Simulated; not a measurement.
# The pair N₂···FH₃Si: a pair, distance and turn, part 2 of 2

Aim: map the energy of the pair N₂···FH₃Si over two coordinates, and find its wells, ridges and stiffness.

RKS PBE0-D4/def2-SVPD.

## (7) Point (4.968 Å, −132°)

File input.yaml:

```yaml
crystal:
  periodic: [false, false, false]
  atoms:
    - { symbol: "N", position_ang: [0.707274, 0.160383, -3.767215] }
    - { symbol: "N", position_ang: [0.271869, -0.188279, -2.82209] }
    - { symbol: Si, position_ang: [-0.124284, 0.057599, 1.129618] }
    - { symbol: F, position_ang: [-0.946355, -1.091783, 0.292498] }
    - { symbol: H, position_ang: [1.328979, -0.166515, 0.909032] }
    - { symbol: H, position_ang: [-0.478058, -0.104302, 2.565809] }
    - { symbol: H, position_ang: [-0.55068, 1.388054, 0.62074] }
basis:
  gaussian: { orbitals: def2-SVPD }
hamiltonian:
  xc: pbe0
  dispersion: d4
output:
  forces: true
```

Command:

```sh
$ dft run input.yaml --threads 1 --pin off --max-ram 2560MiB --backend cpu --events-out ev --progress --plain --runs-dir out
```

Log, cut to the lines that bear on the results:

```text
Warning: RAYON_NUM_THREADS=1 ignored (pool sized by the plan → 1); use --threads N
[...]
Functional definition: PBE0
[...]
972 factors; their error is unknown
[...]
mean field -13608.82916918 eV, -500.1152475715 hartree, gradient 1.7e-5 eV, S^2 0.000000; 0 other end points of the search recorded, 0 dependent functions left out
[...]
reference -13608.82920365 eV, -500.1152488384 hartree; 20, 20 occupied and 91, 91 virtual orbitals, 972 factors
Total energy: -13608.89093854 eV, -500.1175175538 hartree
Atom 0 at     0.707274     0.160383    -3.767215 Å, force     0.006342     0.000833    -0.036020 eV/Å
Atom 1 at     0.271869    -0.188279    -2.822090 Å, force    -0.001228     0.011266     0.068167 eV/Å
Atom 2 at    -0.124284     0.057599     1.129618 Å, force    -0.057104    -0.074494    -0.021751 eV/Å
Atom 3 at    -0.946355    -1.091783     0.292498 Å, force     0.029315     0.039983     0.022474 eV/Å
Atom 4 at     1.328979    -0.166515     0.909032 Å, force     0.007454     0.002997    -0.016666 eV/Å
Atom 5 at    -0.478058    -0.104302     2.565809 Å, force     0.011012     0.014396     0.000330 eV/Å
Atom 6 at    -0.550680     1.388054     0.620740 Å, force     0.004211     0.005019    -0.016533 eV/Å
Dipole moment:     0.165692     0.229874     0.158013 e Å
```

It took 1.6 s on 1 thread of Intel Xeon 6975P-C (Granite Rapids), shared host; peak memory 0.22 GiB.

On the map this point reads −0.8 kcal/mol.

## (8) Point (3.487 Å, −12°)

Changes to input.yaml since step 7:

```diff
@@ -3,4 +3,4 @@
   atoms:
-    - { symbol: "N", position_ang: [0.707274, 0.160383, -3.767215] }
-    - { symbol: "N", position_ang: [0.271869, -0.188279, -2.82209] }
+    - { symbol: "N", position_ang: [0.45938, 0.129742, -2.30743] }
+    - { symbol: "N", position_ang: [0.191843, -0.364385, -3.250121] }
     - { symbol: Si, position_ang: [-0.124284, 0.057599, 1.129618] }
```

Command:

```sh
$ dft run input.yaml --threads 1 --pin off --max-ram 2560MiB --backend cpu --events-out ev --progress --plain --runs-dir out
```

Log, cut to the lines that bear on the results:

```text
Warning: RAYON_NUM_THREADS=1 ignored (pool sized by the plan → 1); use --threads N
[...]
Functional definition: PBE0
[...]
972 factors; their error is unknown
[...]
mean field -13608.85485336 eV, -500.1161914479 hartree, gradient 1.9e-5 eV, S^2 0.000000; 0 other end points of the search recorded, 0 dependent functions left out
[...]
reference -13608.85488686 eV, -500.1161926789 hartree; 20, 20 occupied and 91, 91 virtual orbitals, 972 factors
Total energy: -13608.92663653 eV, -500.1188294306 hartree
Atom 0 at     0.459380     0.129742    -2.307430 Å, force    -0.006918    -0.003350     0.027309 eV/Å
Atom 1 at     0.191843    -0.364385    -3.250121 Å, force     0.000717    -0.002415    -0.017771 eV/Å
Atom 2 at    -0.124284     0.057599     1.129618 Å, force     0.002598     0.004943     0.019392 eV/Å
Atom 3 at    -0.946355    -1.091783     0.292498 Å, force     0.005224     0.003812    -0.016599 eV/Å
Atom 4 at     1.328979    -0.166515     0.909032 Å, force    -0.000863    -0.002249    -0.005801 eV/Å
Atom 5 at    -0.478058    -0.104302     2.565809 Å, force     0.000712     0.001691    -0.001273 eV/Å
Atom 6 at    -0.550680     1.388054     0.620740 Å, force    -0.001469    -0.002432    -0.005256 eV/Å
Dipole moment:     0.171762     0.235028     0.146533 e Å
```

Wall time 2.3 s (1 thread of Intel Xeon 6975P-C (Granite Rapids), shared host); peak memory 0.22 GiB.

That is −1.7 kcal/mol from the zero.

## (9) All points together

225 points were computed. Energies in kcal/mol, from the two partners far apart, frozen as in the relaxed pair, each in its own basis (no counterpoise correction):

```csv
"turn of N1, N2 about its own atom N1 (°) ↓, distance Si3···N1 (Å) →",2.872,2.937,3.043,3.173,3.322,3.487,3.666,3.858,4.060,4.273,4.496,4.727,4.968,5.216,5.472
156,21.1,17.1,11.9,7.2,3.7,1.2,−0.2,−1.0,−1.2,−1.3,−1.2,−1.0,−0.8,−0.6,−0.5
132,7.1,5.4,3.2,1.4,0.1,−0.6,−1.0,−1.1,−1.1,−0.9,−0.8,−0.6,−0.5,−0.4,−0.3
108,3.3,2.3,1.1,0.2,−0.5,−0.8,−0.9,−0.9,−0.8,−0.7,−0.6,−0.4,−0.3,−0.2,−0.2
84,2.0,1.3,0.4,−0.3,−0.7,−0.9,−1.0,−0.9,−0.8,−0.6,−0.5,−0.4,−0.3,−0.2,−0.1
60,1.1,0.5,−0.2,−0.7,−1.0,−1.1,−1.1,−1.0,−0.8,−0.6,−0.5,−0.3,−0.2,−0.2,−0.1
36,0.4,−0.2,−0.8,−1.2,−1.4,−1.4,−1.3,−1.2,−0.9,−0.7,−0.5,−0.4,−0.3,−0.2,−0.1
12,0.0,−0.5,−1.0,−1.5,−1.6,−1.7,−1.5,−1.3,−1.1,−0.8,−0.6,−0.5,−0.3,−0.2,−0.2
−12,0.2,−0.3,−1.0,−1.4,−1.6,−1.7,−1.6,−1.4,−1.1,−0.9,−0.7,−0.5,−0.4,−0.3,−0.2
−36,1.3,0.5,−0.3,−1.0,−1.4,−1.5,−1.5,−1.3,−1.1,−0.9,−0.7,−0.6,−0.4,−0.3,−0.2
−60,5.7,4.0,2.0,0.5,−0.5,−1.0,−1.2,−1.2,−1.1,−0.9,−0.8,−0.6,−0.5,−0.3,−0.2
−84,28.4,22.3,14.7,8.5,4.2,1.6,0.1,−0.6,−0.8,−0.9,−0.8,−0.7,−0.5,−0.4,−0.3
−108,106.1,86.0,60.5,38.6,22.4,11.9,5.5,2.1,0.3,−0.4,−0.7,−0.7,−0.6,−0.4,−0.3
−132,113.5,97.3,74.1,51.3,32.4,18.5,9.4,3.9,1.0,−0.4,−0.9,−1.0,−0.8,−0.7,−0.5
−156,68.8,57.8,43.4,30.0,18.8,10.5,4.8,1.3,−0.6,−1.4,−1.6,−1.5,−1.2,−0.9,−0.7
−180,52.0,43.3,31.7,21.1,12.6,6.5,2.4,0.1,−1.1,−1.5,−1.5,−1.4,−1.1,−0.9,−0.6
```

The largest force on an atom (eV/Å) at each point:

```csv
"turn of N1, N2 about its own atom N1 (°) ↓, distance Si3···N1 (Å) →",2.872,2.937,3.043,3.173,3.322,3.487,3.666,3.858,4.060,4.273,4.496,4.727,4.968,5.216,5.472
156,2.3,2.0,1.5,1.0,0.6,0.4,0.2,0.1,0.1,0.1,0.1,0.1,0.1,0.1,0.1
132,0.7,0.6,0.4,0.3,0.2,0.2,0.1,0.1,0.1,0.1,0.1,0.1,0.1,0.1,0.1
108,0.5,0.4,0.3,0.2,0.1,0.1,0.1,0.1,0.1,0.1,0.1,0.1,0.1,0.1,0.1
84,0.4,0.3,0.2,0.2,0.1,0.1,0.1,0.1,0.1,0.1,0.1,0.1,0.1,0.1,0.1
60,0.4,0.3,0.2,0.1,0.1,0.1,0.1,0.1,0.1,0.1,0.1,0.1,0.1,0.1,0.1
36,0.4,0.4,0.2,0.1,0.1,0.1,0.1,0.1,0.1,0.1,0.1,0.1,0.1,0.1,0.1
12,0.4,0.3,0.2,0.1,0.0,0.0,0.0,0.0,0.1,0.0,0.0,0.0,0.1,0.1,0.1
−12,0.4,0.3,0.2,0.1,0.0,0.0,0.1,0.1,0.1,0.1,0.0,0.0,0.1,0.1,0.1
−36,0.4,0.3,0.2,0.1,0.1,0.1,0.1,0.1,0.1,0.1,0.1,0.1,0.1,0.1,0.1
−60,0.9,0.7,0.5,0.3,0.2,0.1,0.1,0.1,0.1,0.1,0.1,0.1,0.1,0.1,0.1
−84,4.4,3.6,2.5,1.6,0.9,0.5,0.3,0.2,0.1,0.1,0.1,0.1,0.1,0.1,0.1
−108,14.2,11.8,8.5,5.6,3.4,1.9,1.0,0.5,0.2,0.1,0.1,0.1,0.1,0.1,0.1
−132,14.0,12.4,9.8,7.1,4.7,2.9,1.6,0.9,0.4,0.2,0.1,0.1,0.1,0.1,0.1
−156,7.3,6.2,4.8,3.6,2.6,1.7,1.1,0.6,0.3,0.1,0.1,0.1,0.1,0.1,0.0
−180,5.1,4.4,3.5,2.5,1.7,1.1,0.6,0.3,0.1,0.1,0.0,0.1,0.1,0.1,0.0
```

The dipole moment (D) at each point:

| turn of N1, N2 about its own atom N1 (°) ↓, distance Si3···N1 (Å) → | 2.872 | 2.937 | 3.043 | 3.173 | 3.322 | 3.487 | 3.666 | 3.858 | 4.060 | 4.273 | 4.496 | 4.727 | 4.968 | 5.216 | 5.472 |
| --- | --- | --- | --- | --- | --- | --- | --- | --- | --- | --- | --- | --- | --- | --- | --- |
| 156 | 1.64 | 1.63 | 1.61 | 1.60 | 1.59 | 1.59 | 1.58 | 1.59 | 1.59 | 1.59 | 1.60 | 1.60 | 1.61 | 1.61 | 1.61 |
| 132 | 1.52 | 1.52 | 1.53 | 1.54 | 1.55 | 1.56 | 1.57 | 1.58 | 1.58 | 1.59 | 1.59 | 1.60 | 1.60 | 1.61 | 1.61 |
| 108 | 1.48 | 1.49 | 1.50 | 1.52 | 1.53 | 1.54 | 1.56 | 1.57 | 1.57 | 1.58 | 1.59 | 1.59 | 1.60 | 1.60 | 1.61 |
| 84 | 1.47 | 1.48 | 1.49 | 1.51 | 1.52 | 1.54 | 1.55 | 1.56 | 1.57 | 1.58 | 1.58 | 1.59 | 1.60 | 1.60 | 1.61 |
| 60 | 1.47 | 1.48 | 1.49 | 1.50 | 1.52 | 1.53 | 1.54 | 1.56 | 1.57 | 1.58 | 1.58 | 1.59 | 1.60 | 1.60 | 1.61 |
| 36 | 1.47 | 1.48 | 1.49 | 1.51 | 1.53 | 1.54 | 1.55 | 1.57 | 1.58 | 1.58 | 1.59 | 1.60 | 1.60 | 1.61 | 1.61 |
| 12 | 1.48 | 1.49 | 1.51 | 1.52 | 1.54 | 1.56 | 1.57 | 1.58 | 1.59 | 1.60 | 1.60 | 1.61 | 1.61 | 1.61 | 1.62 |
| −12 | 1.49 | 1.50 | 1.52 | 1.54 | 1.55 | 1.57 | 1.58 | 1.59 | 1.60 | 1.60 | 1.61 | 1.61 | 1.61 | 1.62 | 1.62 |
| −36 | 1.49 | 1.50 | 1.51 | 1.53 | 1.55 | 1.56 | 1.57 | 1.58 | 1.59 | 1.60 | 1.60 | 1.61 | 1.61 | 1.62 | 1.62 |
| −60 | 1.46 | 1.47 | 1.49 | 1.51 | 1.52 | 1.54 | 1.56 | 1.57 | 1.58 | 1.59 | 1.59 | 1.60 | 1.60 | 1.61 | 1.61 |
| −84 | 1.56 | 1.53 | 1.51 | 1.50 | 1.50 | 1.51 | 1.53 | 1.54 | 1.55 | 1.57 | 1.58 | 1.58 | 1.59 | 1.60 | 1.60 |
| −108 | 1.40 | 1.40 | 1.40 | 1.40 | 1.42 | 1.44 | 1.46 | 1.48 | 1.51 | 1.53 | 1.55 | 1.56 | 1.57 | 1.58 | 1.59 |
| −132 | 0.67 | 0.85 | 1.05 | 1.20 | 1.30 | 1.36 | 1.40 | 1.44 | 1.47 | 1.50 | 1.52 | 1.54 | 1.56 | 1.57 | 1.58 |
| −156 | 1.12 | 1.17 | 1.24 | 1.29 | 1.34 | 1.38 | 1.42 | 1.46 | 1.49 | 1.52 | 1.54 | 1.56 | 1.57 | 1.59 | 1.59 |
| −180 | 1.73 | 1.69 | 1.64 | 1.59 | 1.56 | 1.54 | 1.54 | 1.55 | 1.56 | 1.57 | 1.58 | 1.59 | 1.60 | 1.60 | 1.61 |

## (10) What came out

What follows sums up all 2 parts.

```
                       quantity                                                                           value
                   lowest point                                                  (3.487 Å, −12°), −1.7 kcal/mol
         highest computed point                               (2.872 Å, −132°), 115.1 kcal/mol above the lowest
largest force on an atom (eV/Å)     0.0 at (3.487 Å, −12°) to 14.2 at (2.872 Å, −108°); 0.0 at the lowest point
              dipole moment (D)  0.67 at (2.872 Å, −132°) to 1.73 at (2.872 Å, −180°); 1.57 at the lowest point
        time for the whole task                                                7.7 min on 1 thread, shared host
```

In words: The lowest computed point is at (3.487 Å, −12°), −1.7 kcal/mol from the two partners far apart, frozen as in the relaxed pair, each in its own basis (no counterpoise correction). The grid is coarse, so the lowest point of the scanned range may lie between grid points; coordinates that were held can hide deeper minima. The highest computed point, (2.872 Å, −132°), lies 115.1 kcal/mol above the lowest. Between some neighbouring points the energy changes steeply, from close contacts of the rigid frames or a change of state; the map doesn't tell which. No counterpoise correction was made, so wells between separate parts tend to come out somewhat too deep.
